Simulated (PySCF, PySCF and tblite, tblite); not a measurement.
# C₅H₉NO: a path driven as rotation about a bond, and NMR exchange

How fast is rotation about a bond in C₅H₉NO (`CN(C)/C=C/C=O`), and when do the exchanging lines merge?

Programs: PySCF 2.14.0 with density-fitted response routines of our own, and tblite 0.8.0. All values are computed, except where a source is named. Atoms count from 0 throughout.

## 1. The molecule as given

16 atoms, charge 0, multiplicity 1; geometry from: force field or distance geometry start.

Bonds of the start (Å): C0–H7 1.09, C0–H8 1.10, C0–H9 1.09, C0–N1 1.45, C2–H10 1.11, C2–H11 1.09, C2–H12 1.09, C3–C4 1.33, C3–H13 1.10, C4–C5 1.47, C4–H14 1.09, C5–H15 1.10, C5–O6 1.22, N1–C2 1.47, N1–C3 1.39.

## 2. GFN2-xTB relaxation, start minimum

The job: settings as JSON, then the geometry in Å.

```
{"job": {"xc": "GFN2-xTB", "basis": "xTB", "kind": "relax"}, "charge": 0, "multiplicity": 1}
C     -1.130900     0.713600    -1.204200
N     -0.823100     0.055700     0.049600
C     -1.891500    -0.773300     0.613300
C      0.489300    -0.141600     0.477600
C      1.623400     0.367700     0.009300
C      2.924300     0.027800     0.609200
O      3.070700    -0.746500     1.542400
H     -0.854600     0.084700    -2.045500
H     -2.204600     0.934300    -1.278500
H     -0.615200     1.670700    -1.283800
H     -2.868000    -0.259100     0.523700
H     -1.742800    -0.980000     1.675300
H     -1.967300    -1.720900     0.083700
H      0.550500    -0.823900     1.340500
H      1.643800     1.059900    -0.833600
H      3.788300     0.539800     0.162600
```

Command:

```sh
$ OMP_NUM_THREADS=1 python ens_run.py task.json out
```

One launch serves the whole session.

The log of the run:

```text
step      E/eV     max force
  0    -605.22824    2.829
  1    -605.28524    1.693
  2    -605.32104    0.543
  3    -605.33281    0.497
  4    -605.34647    0.492
  5    -605.35884    0.237
  6    -605.36463    0.194
  7    -605.37097    0.230
  8    -605.37381    0.140
  9    -605.37546    0.103
 10    -605.37680    0.108
 11    -605.37853    0.152
 12    -605.38035    0.132
 13    -605.38202    0.101
 14    -605.38337    0.091
 15    -605.38447    0.074
 16    -605.38526    0.064
 17    -605.38576    0.050
 18    -605.38616    0.059
 19    -605.38662    0.068
 20    -605.38717    0.068
 21    -605.38769    0.053
 22    -605.38811    0.056
 23    -605.38852    0.054
 24    -605.38902    0.059
 25    -605.38955    0.058
 26    -605.39000    0.072
 27    -605.39043    0.080
 28    -605.39106    0.088
 29    -605.39216    0.103
 30    -605.39381    0.117
 31    -605.39569    0.132
 32    -605.39728    0.077
 33    -605.39816    0.062
 34    -605.39867    0.051
 35    -605.39898    0.034
 36    -605.39913    0.044
 37    -605.39924    0.033
 38    -605.39940    0.028
 39    -605.39956    0.031
 40    -605.39972    0.031
 41    -605.39988    0.029
 42    -605.40008    0.042
 43    -605.40033    0.053
 44    -605.40061    0.047
 45    -605.40084    0.038
 46    -605.40101    0.038
 47    -605.40116    0.038
 48    -605.40131    0.035
 49    -605.40146    0.031
 50    -605.40162    0.034
 51    -605.40178    0.039
 52    -605.40197    0.046
 53    -605.40218    0.040
 54    -605.40243    0.036
 55    -605.40270    0.039
 56    -605.40291    0.030
 57    -605.40299    0.050
 58    -605.40307    0.019
 59    -605.40310    0.015
 60    -605.40314    0.017
 61    -605.40318    0.022
 62    -605.40323    0.023
 63    -605.40330    0.017
 64    -605.40339    0.022
 65    -605.40349    0.023
 66    -605.40361    0.023
 67    -605.40370    0.023
 68    -605.40377    0.018
 69    -605.40382    0.015
 70    -605.40385    0.016
 71    -605.40388    0.012
 72    -605.40390    0.014
 73    -605.40393    0.014
 74    -605.40395    0.014
 75    -605.40398    0.013
 76    -605.40400    0.010
 77    -605.40403    0.011
 78    -605.40407    0.016
 79    -605.40412    0.024
 80    -605.40419    0.025
 81    -605.40425    0.018
 82    -605.40429    0.015
 83    -605.40431    0.013
 84    -605.40434    0.012
 85    -605.40437    0.012
 86    -605.40438    0.007
 87    -605.40439    0.005
 88    -605.40440    0.005
 89    -605.40440    0.004
 90    -605.40440    0.004
 91    -605.40440    0.003
```

The energy fell by 0.176 eV, and the atoms moved 0.20 Å (root mean square).

## 3. Relaxed scan, rotation

The job: settings as JSON, then the geometry in Å.

```
{"job": {"xc": "GFN2-xTB", "basis": "xTB", "coordinate": [["t", [4, 3, 1, 0], 0.25], ["t", [4, 3, 1, 2], 0.25], ["t", [13, 3, 1, 0], 0.25], ["t", [13, 3, 1, 2], 0.25]], "kind": "drive"}, "charge": 0, "multiplicity": 1}
C     -1.078523     0.681971    -1.193633
N     -0.799754    -0.037928     0.024043
C     -1.891896    -0.783584     0.592214
C      0.451757    -0.173382     0.481258
C      1.596616     0.337213    -0.039795
C      2.840014     0.103715     0.637268
O      2.988167    -0.518130     1.672320
H     -0.830974     0.086223    -2.078227
H     -2.136789     0.935369    -1.227647
H     -0.498671     1.603705    -1.221162
H     -2.723091    -0.114264     0.829108
H     -1.570451    -1.277285     1.506177
H     -2.250685    -1.544368    -0.108709
H      0.555952    -0.748502     1.393240
H      1.621494     0.909021    -0.952587
H      3.719235     0.549170     0.127728
```

The log of the run:

```text
point  coordinate     E/eV
  0     10.800     -605.36610
  1     25.200     -605.25562
  2     39.800     -605.12241
  3     54.800     -604.91909
  4     70.600     -604.78115
  5     86.300     -604.71354
  6    102.100     -604.74057
  7    117.800     -604.85193
  8    133.100     -605.02523
  9    148.000     -605.20078
 10    162.300     -605.35418
 11    176.600     -605.39944
```

The highest point is number 5, 15.0 kcal/mol above the first.

## 4. Nudged elastic band, leg 1

Changed since step 3:

```diff
@@ -1,2 +1,2 @@
-{"job": {"xc": "GFN2-xTB", "basis": "xTB", "coordinate": [["t", [4, 3, 1, 0], 0.25], ["t", [4, 3, 1, 2], 0.25], ["t", [13, 3, 1, 0], 0.25], ["t", [13, 3, 1, 2], 0.25]], "kind": "drive"}, "charge": 0, "multiplicity": 1}
+{"job": {"xc": "GFN2-xTB", "basis": "xTB", "kind": "neb"}, "charge": 0, "multiplicity": 1}
 C     -1.078523     0.681971    -1.193633
```

The log of the run:

```text
image   E - E0 / eV
  0       0.0000
  1       0.1236
  2       0.4289
  3       0.6922
  4       0.3862
  5       0.0590
  6      -0.0000
```

The highest point is number 3, 16.0 kcal/mol above the first.

## 5. Saddle search, leg 1

The job: settings as JSON, then the geometry in Å.

```
{"job": {"xc": "GFN2-xTB", "basis": "xTB", "kind": "saddle"}, "charge": 0, "multiplicity": 1}
C     -1.199793     0.310932    -1.487872
N     -0.807403     0.351279    -0.089619
C     -1.746139    -0.376926     0.747419
C      0.498630    -0.166305     0.070759
C      1.504256     0.565822     0.550317
C      2.848843     0.014207     0.704292
O      3.159424    -1.136902     0.522060
H     -1.251711    -0.713231    -1.887636
H     -2.179116     0.776828    -1.586455
H     -0.479740     0.880651    -2.073085
H     -2.719552     0.106062     0.675202
H     -1.407379    -0.333554     1.781149
H     -1.850756    -1.432191     0.452832
H      0.678971    -1.204609    -0.221799
H      1.345710     1.596872     0.827501
H      3.605755     0.761064     1.014936
```

The log of the run:

```text
step      E/eV     max force
  0    -604.71224   0.0306
  1    -604.71352   0.2415
  2    -604.71360   0.0712
  3    -604.71282   0.0176
  4    -604.71352   0.0293
  5    -604.71390   0.0510
  6    -604.71411   0.0277
  7    -604.71414   0.0114
  8    -604.71414   0.0010
lowest wavenumbers (cm-1): -192.4 84.3 132.0 148.6 210.8 223.5
```

Point group Cs; 1 imaginary mode, 192i cm⁻¹, carried by H13, C4, H14, C3. Steps downhill from it reached both ends.

## 6. Saddle search, other pyramid

The job: settings as JSON, then the geometry in Å.

```
{"job": {"xc": "GFN2-xTB", "basis": "xTB", "kind": "saddle"}, "charge": 0, "multiplicity": 1}
C     -1.346654     0.775720     1.196564
N     -0.810532     0.359180    -0.088464
C     -0.800877     1.456030    -1.041911
C      0.495496    -0.157490     0.072918
C      1.508187     0.572498     0.541745
C      2.846891     0.006548     0.696102
O      3.163968    -1.126099     0.429773
H     -0.762298     1.584704     1.660640
H     -2.369360     1.119949     1.050530
H     -1.356645    -0.080313     1.869336
H     -1.824096     1.799763    -1.185488
H     -0.415110     1.093553    -1.993387
H     -0.184242     2.304868    -0.709451
H      0.669755    -1.201646    -0.202046
H      1.359300     1.604567     0.819133
H      3.592068     0.722682     1.094819
```

The log of the run:

```text
step      E/eV     max force
  0    -604.58397   0.4251
  1    -604.62519   0.1112
  2    -604.63221   0.0655
  3    -604.63317   0.0285
  4    -604.63336   0.0160
  5    -604.63337   0.0133
  6    -604.63339   0.0000
lowest wavenumbers (cm-1): -284.0 76.6 144.5 157.0 212.3 212.5
```

Point group Cs; 1 imaginary mode, 284i cm⁻¹, carried by H13, C4, H14, C3. Steps downhill from it reached both ends.

## 7. Shieldings, start: PBE0/pcSseg-1

The job: settings as JSON, then the geometry in Å.

```
{"job": {"kind": "nmr", "xc": "PBE0", "basis": "pcSseg-1", "pop": false}, "charge": 0, "multiplicity": 1}
C     -1.078523     0.681971    -1.193633
N     -0.799754    -0.037928     0.024043
C     -1.891896    -0.783584     0.592214
C      0.451757    -0.173382     0.481258
C      1.596616     0.337213    -0.039795
C      2.840014     0.103715     0.637268
O      2.988167    -0.518130     1.672320
H     -0.830974     0.086223    -2.078227
H     -2.136789     0.935369    -1.227647
H     -0.498671     1.603705    -1.221162
H     -2.723091    -0.114264     0.829108
H     -1.570451    -1.277285     1.506177
H     -2.250685    -1.544368    -0.108709
H      0.555952    -0.748502     1.393240
H      1.621494     0.909021    -0.952587
H      3.719235     0.549170     0.127728
```

The log of the run:

```text
coarse grid: 13160 points
cycle   1  E = -325.2791460874  dE =  1.062e+00  |g| = 8.202e-01  |ddm| = 3.481e+00
cycle   2  E = -324.6768886028  dE =  6.023e-01  |g| = 1.838e+00  |ddm| = 3.987e+00
cycle   3  E = -325.4229193382  dE = -7.460e-01  |g| = 1.587e-01  |ddm| = 3.281e+00
cycle   4  E = -325.4274480885  dE = -4.529e-03  |g| = 9.758e-02  |ddm| = 2.546e-01
cycle   5  E = -325.4295585949  dE = -2.111e-03  |g| = 2.963e-02  |ddm| = 1.040e-01
cycle   6  E = -325.4297377006  dE = -1.791e-04  |g| = 1.053e-02  |ddm| = 2.942e-02
cycle   7  E = -325.4297601566  dE = -2.246e-05  |g| = 3.417e-03  |ddm| = 1.101e-02
cycle   8  E = -325.4297628899  dE = -2.733e-06  |g| = 9.926e-04  |ddm| = 4.735e-03
final grid: 126592 points
cycle   9  E = -325.4798131223  dE = -1.875e-05  |g| = 1.254e-02  |ddm| = 2.654e-02
cycle  10  E = -325.4797347507  dE =  7.837e-05  |g| = 2.354e-02  |ddm| = 3.330e-02
cycle  11  E = -325.4798449911  dE = -1.102e-04  |g| = 2.777e-03  |ddm| = 2.541e-02
cycle  12  E = -325.4798466184  dE = -1.627e-06  |g| = 1.982e-04  |ddm| = 2.767e-03
cycle  13  E = -325.4798466245  dE = -6.014e-09  |g| = 1.431e-04  |ddm| = 3.580e-04
cycle  14  E = -325.4798466290  dE = -4.531e-09  |g| = 3.417e-05  |ddm| = 1.253e-04
cycle  15  E = -325.4798466292  dE = -2.075e-10  |g| = 1.404e-05  |ddm| = 4.035e-05
converged SCF energy = -325.4798466292

GIAO shielding tensors (ppm)
atom      isotropic    diamagn.    paramagn.     s11        s22        s33       span
  0 C      149.975     247.688     -97.713    128.481    135.712    185.731     57.250
  1 N      168.299     331.780    -163.481     96.604    196.522    211.771    115.167
  2 C      140.516     245.561    -105.045    107.427    128.074    186.048     78.621
  3 C       32.624     257.110    -224.486    -61.222     28.793    130.302    191.524
  4 C       86.733     259.906    -173.174      6.723    104.046    149.429    142.705
  5 C       -0.918     241.341    -242.259    -95.804     -7.831    100.881    196.685
  6 O     -223.823     404.331    -628.154   -725.032   -335.494    389.057   1114.089
  7 H       28.982      30.764      -1.782     25.296     26.282     35.367     10.071
  8 H       29.162      30.368      -1.206     24.674     28.102     34.712     10.038
  9 H       28.669      31.487      -2.817     24.625     27.219     34.164      9.539
 10 H       28.609      29.401      -0.792     24.611     26.439     34.778     10.167
 11 H       28.625      30.200      -1.575     24.529     27.338     34.008      9.480
 12 H       28.524      29.432      -0.908     24.650     26.104     34.817     10.167
 13 H       24.065      33.638      -9.573     20.700     23.194     28.301      7.601
 14 H       26.889      35.007      -8.118     23.272     25.689     31.705      8.433
 15 H       22.242      25.483      -3.241     19.962     21.860     24.904      4.942
```

It took 18 s on 1 thread of Intel Xeon at 2.80GHz, shared host; peak memory 0.76 GiB.

This run: HOMO -6.09 eV, LUMO -0.71 eV; dipole 5.94 D.

## 8. Shieldings, saddle of leg 1: PBE0/pcSseg-1

The job: settings as JSON, then the geometry in Å.

```
{"job": {"kind": "nmr", "xc": "PBE0", "basis": "pcSseg-1", "pop": false}, "charge": 0, "multiplicity": 1}
C     -1.199709     0.308690    -1.487830
N     -0.810532     0.359180    -0.088464
C     -1.745416    -0.371647     0.750654
C      0.495496    -0.157490     0.072918
C      1.508187     0.572498     0.541745
C      2.846891     0.006548     0.696102
O      3.163968    -1.126099     0.429773
H     -1.235043    -0.717489    -1.884064
H     -2.185806     0.759151    -1.590019
H     -0.486865     0.886672    -2.073752
H     -2.731023     0.079318     0.646005
H     -1.428669    -0.287087     1.788938
H     -1.812603    -1.437849     0.486087
H      0.669755    -1.201646    -0.202046
H      1.359300     1.604567     0.819133
H      3.592068     0.722682     1.094819
```

The log of the run:

```text
coarse grid: 13160 points
cycle   1  E = -325.2766018108  dE =  9.560e-01  |g| = 7.786e-01  |ddm| = 3.485e+00
cycle   2  E = -324.8708061813  dE =  4.058e-01  |g| = 1.614e+00  |ddm| = 2.720e+00
cycle   3  E = -325.3974068517  dE = -5.266e-01  |g| = 1.485e-01  |ddm| = 2.149e+00
cycle   4  E = -325.4019858642  dE = -4.579e-03  |g| = 6.600e-02  |ddm| = 2.073e-01
cycle   5  E = -325.4029780251  dE = -9.922e-04  |g| = 1.603e-02  |ddm| = 6.918e-02
cycle   6  E = -325.4030252363  dE = -4.721e-05  |g| = 5.945e-03  |ddm| = 1.359e-02
cycle   7  E = -325.4030323030  dE = -7.067e-06  |g| = 2.120e-03  |ddm| = 5.522e-03
final grid: 126592 points
cycle   8  E = -325.4532979645  dE = -9.190e-06  |g| = 1.395e-02  |ddm| = 2.793e-02
cycle   9  E = -325.4531962031  dE =  1.018e-04  |g| = 2.640e-02  |ddm| = 3.574e-02
cycle  10  E = -325.4533389443  dE = -1.427e-04  |g| = 2.718e-03  |ddm| = 2.506e-02
cycle  11  E = -325.4533404913  dE = -1.547e-06  |g| = 3.866e-04  |ddm| = 2.360e-03
cycle  12  E = -325.4533405216  dE = -3.025e-08  |g| = 1.918e-04  |ddm| = 4.709e-04
cycle  13  E = -325.4533405298  dE = -8.263e-09  |g| = 3.418e-05  |ddm| = 1.667e-04
cycle  14  E = -325.4533405301  dE = -2.505e-10  |g| = 1.052e-05  |ddm| = 4.088e-05
converged SCF energy = -325.4533405301

GIAO shielding tensors (ppm)
atom      isotropic    diamagn.    paramagn.     s11        s22        s33       span
  0 C      139.960     247.885    -107.925    113.956    121.799    184.127     70.171
  1 N      208.981     322.572    -113.591    164.079    229.660    233.204     69.124
  2 C      139.961     247.885    -107.924    113.955    121.801    184.129     70.174
  3 C       16.200     258.860    -242.661    -88.207     14.639    122.167    210.374
  4 C       55.761     257.066    -201.305    -48.451     84.405    131.329    179.781
  5 C       -8.413     243.064    -251.476   -100.404    -24.660     99.826    200.231
  6 O     -338.091     403.327    -741.418   -982.241   -423.815    391.783   1374.024
  7 H       29.777      30.603      -0.825     26.777     27.495     35.060      8.283
  8 H       29.113      30.219      -1.107     25.305     26.689     35.344     10.039
  9 H       29.352      30.776      -1.424     25.007     27.290     35.758     10.750
 10 H       29.113      30.220      -1.107     25.306     26.689     35.345     10.039
 11 H       29.351      30.776      -1.424     25.007     27.290     35.758     10.751
 12 H       29.777      30.603      -0.826     26.776     27.495     35.060      8.284
 13 H       24.661      33.850      -9.189     22.265     23.423     28.295      6.030
 14 H       25.335      33.867      -8.532     20.314     25.307     30.385     10.071
 15 H       21.721      25.142      -3.420     19.949     21.163     24.051      4.102
```

It took 17 s on 1 thread of Intel Xeon at 2.80GHz, shared host; peak memory 0.83 GiB.

In short: HOMO -6.75 eV, LUMO -1.82 eV; dipole 2.89 D.

## 9. Single-point energy: PBE0/pcSseg-1

The job: settings as JSON, then the geometry in Å.

```
{"job": {"kind": "sp", "xc": "PBE0", "basis": "pcSseg-1", "pop": false}, "charge": 0, "multiplicity": 1}
C     -1.388890     0.790132     1.194744
N     -0.780489     0.406165    -0.066836
C     -0.841420     1.472526    -1.050874
C      0.536386    -0.095899     0.101647
C      1.593360     0.578017     0.564123
C      2.902792    -0.059556     0.689617
O      3.155591    -1.202747     0.403839
H     -0.926536     1.677189     1.651615
H     -2.442723     1.001034     1.015452
H     -1.312413    -0.043021     1.891304
H     -1.889519     1.690585    -1.253660
H     -0.370796     1.130672    -1.971109
H     -0.347471     2.398937    -0.723543
H      0.662743    -1.136204    -0.183673
H      1.524867     1.614608     0.862423
H      3.690368     0.612076     1.085744
```

The log of the run:

```text
coarse grid: 13160 points
cycle   1  E = -325.2691346663  dE =  9.551e-01  |g| = 7.805e-01  |ddm| = 3.483e+00
cycle   2  E = -324.8475523095  dE =  4.216e-01  |g| = 1.636e+00  |ddm| = 2.881e+00
cycle   3  E = -325.3911859856  dE = -5.436e-01  |g| = 1.439e-01  |ddm| = 2.286e+00
cycle   4  E = -325.3954017027  dE = -4.216e-03  |g| = 6.606e-02  |ddm| = 1.926e-01
cycle   5  E = -325.3963953405  dE = -9.936e-04  |g| = 1.436e-02  |ddm| = 6.578e-02
cycle   6  E = -325.3964315519  dE = -3.621e-05  |g| = 6.325e-03  |ddm| = 1.429e-02
cycle   7  E = -325.3964401130  dE = -8.561e-06  |g| = 2.241e-03  |ddm| = 6.089e-03
final grid: 126592 points
cycle   8  E = -325.4475533164  dE = -1.402e-05  |g| = 1.416e-02  |ddm| = 3.076e-02
cycle   9  E = -325.4474506978  dE =  1.026e-04  |g| = 2.661e-02  |ddm| = 3.674e-02
cycle  10  E = -325.4475954846  dE = -1.448e-04  |g| = 2.850e-03  |ddm| = 2.577e-02
cycle  11  E = -325.4475971855  dE = -1.701e-06  |g| = 3.884e-04  |ddm| = 2.638e-03
cycle  12  E = -325.4475972138  dE = -2.836e-08  |g| = 2.133e-04  |ddm| = 5.302e-04
cycle  13  E = -325.4475972240  dE = -1.018e-08  |g| = 4.003e-05  |ddm| = 1.904e-04
cycle  14  E = -325.4475972244  dE = -3.472e-10  |g| = 1.183e-05  |ddm| = 4.818e-05
converged SCF energy = -325.4475972244
```

Run time: 9.8 s. Hardware: 1 thread of Intel Xeon at 2.80GHz, shared host; peak memory 0.6 GiB.

This run: HOMO -6.58 eV, LUMO -1.90 eV; dipole 3.57 D.

## 10. Barriers, rates and exchange

The job: settings as JSON, then the geometry in Å.

```
{"job": {"smiles": "CN(C)C=CC=O", "charge": 0, "mult": 1, "motion": "rotation", "what": "enamine", "atoms": [3, 1], "drives": [{"terms": [["t", [4, 3, 1, 0], 0.25], ["t", [4, 3, 1, 2], 0.25], ["t", [13, 3, 1, 0], 0.25], ["t", [13, 3, 1, 2], 0.25]], "by": 180, "n": 12}], "flip": [3, 1], "study": "path", "level": {"kind": "nmr", "xc": "PBE0", "basis": "pcSseg-1"}, "fields": [90, 100, 900], "first": 5, "seed": 783, "kind": "path"}, "charge": 0, "multiplicity": 1}
C     -1.078523     0.681971    -1.193633
N     -0.799754    -0.037928     0.024043
C     -1.891896    -0.783584     0.592214
C      0.451757    -0.173382     0.481258
C      1.596616     0.337213    -0.039795
C      2.840014     0.103715     0.637268
O      2.988167    -0.518130     1.672320
H     -0.830974     0.086223    -2.078227
H     -2.136789     0.935369    -1.227647
H     -0.498671     1.603705    -1.221162
H     -2.723091    -0.114264     0.829108
H     -1.570451    -1.277285     1.506177
H     -2.250685    -1.544368    -0.108709
H      0.555952    -0.748502     1.393240
H      1.621494     0.909021    -0.952587
H      3.719235     0.549170     0.127728
```

The log of the run:

```text
stationary points (kcal/mol above the start)
  n  kind          group   xTB      DFT    lowest mode
  0  minimum      C1       0.00     0.00      64.6
  1  saddle       Cs      15.92    16.66    -192.4
  2  saddle       Cs      17.78    20.04    -284.0
  3  minimum      C1      -0.00     0.00      62.7

GFN2-xTB energies: T/K, barrier G, reaction G (kcal/mol), k forward, k back (1/s)
 150.00    15.29    -0.01   1.66e-10   1.62e-10
 200.00    15.40    -0.01   6.32e-05    6.2e-05
 250.00    15.51    -0.01      0.147      0.144
 298.15    15.63    -0.01       22.6       22.2
 350.00    15.76    -0.01   1.11e+03    1.1e+03
 400.00    15.90    -0.01   1.87e+04   1.85e+04
 500.00    16.18    -0.01   1.01e+06      1e+06

PBE0/pcSseg-1 + D3(BJ) energies: T/K, barrier G, reaction G (kcal/mol), k forward, k back (1/s)
 150.00    16.03    -0.01    1.4e-11   1.36e-11
 200.00    16.13    -0.01   9.82e-06   9.64e-06
 250.00    16.25    -0.01     0.0327     0.0321
 298.15    16.37    -0.01       6.28       6.19
 350.00    16.50    -0.01        365        360
 400.00    16.64    -0.01   6.87e+03   6.79e+03
 500.00    16.92    -0.01   4.33e+05   4.28e+05
```

Barriers by level (kcal/mol; entropies in cal/(mol K)). Zero-point and thermal terms come from xTB in every row. ΔG‡ leaves symmetry out; the rate counts one path and all 2 saddles; effective ΔG‡, where given, is the barrier that would give that rate by Eyring's equation alone:

| level | ΔE‡ | with zero-point | ΔH‡ | ΔS‡ | ΔG‡ (298 K) | ΔE of reaction | k at 298 K (1/s) | effective ΔG‡ |
| --- | --- | --- | --- | --- | --- | --- | --- | --- |
| GFN2-xTB | 15.92 | 15.09 | 14.59 | -3.5 | 15.63 | 0.00 | 23 | 15.61 |
| PBE0/pcSseg-1 + D3(BJ) | 16.65 | 15.82 | 15.33 | -3.5 | 16.37 | 0.00 | 6.3 | 16.36 |

Sites that the driver pairs across this motion, and where their lines would merge (no couplings; faster rotations, inversion at nitrogen or exchange between molecules can average them sooner):

| nucleus | sites: shielding (ppm) | proton frequency (MHz) | spread (Hz) | coalescence (K) | lines at 298 K |
| --- | --- | --- | --- | --- | --- |
| ¹³C | C0: 150.0; C2: 140.5 | 90 | 214 | 354 | 2 |
| ¹³C | C0: 150.0; C2: 140.5 | 100 | 238 | 356 | 2 |
| ¹³C | C0: 150.0; C2: 140.5 | 900 | 2141 | 393 | 2 |
| ¹H | H7, H8, H9: 28.94; H10, H11, H12: 28.59 | 90 | 32 | 327 | 2 |
| ¹H | H7, H8, H9: 28.94; H10, H11, H12: 28.59 | 100 | 35 | 328 | 2 |
| ¹H | H7, H8, H9: 28.94; H10, H11, H12: 28.59 | 900 | 317 | 360 | 2 |

(Continued in part 2 of 2.)
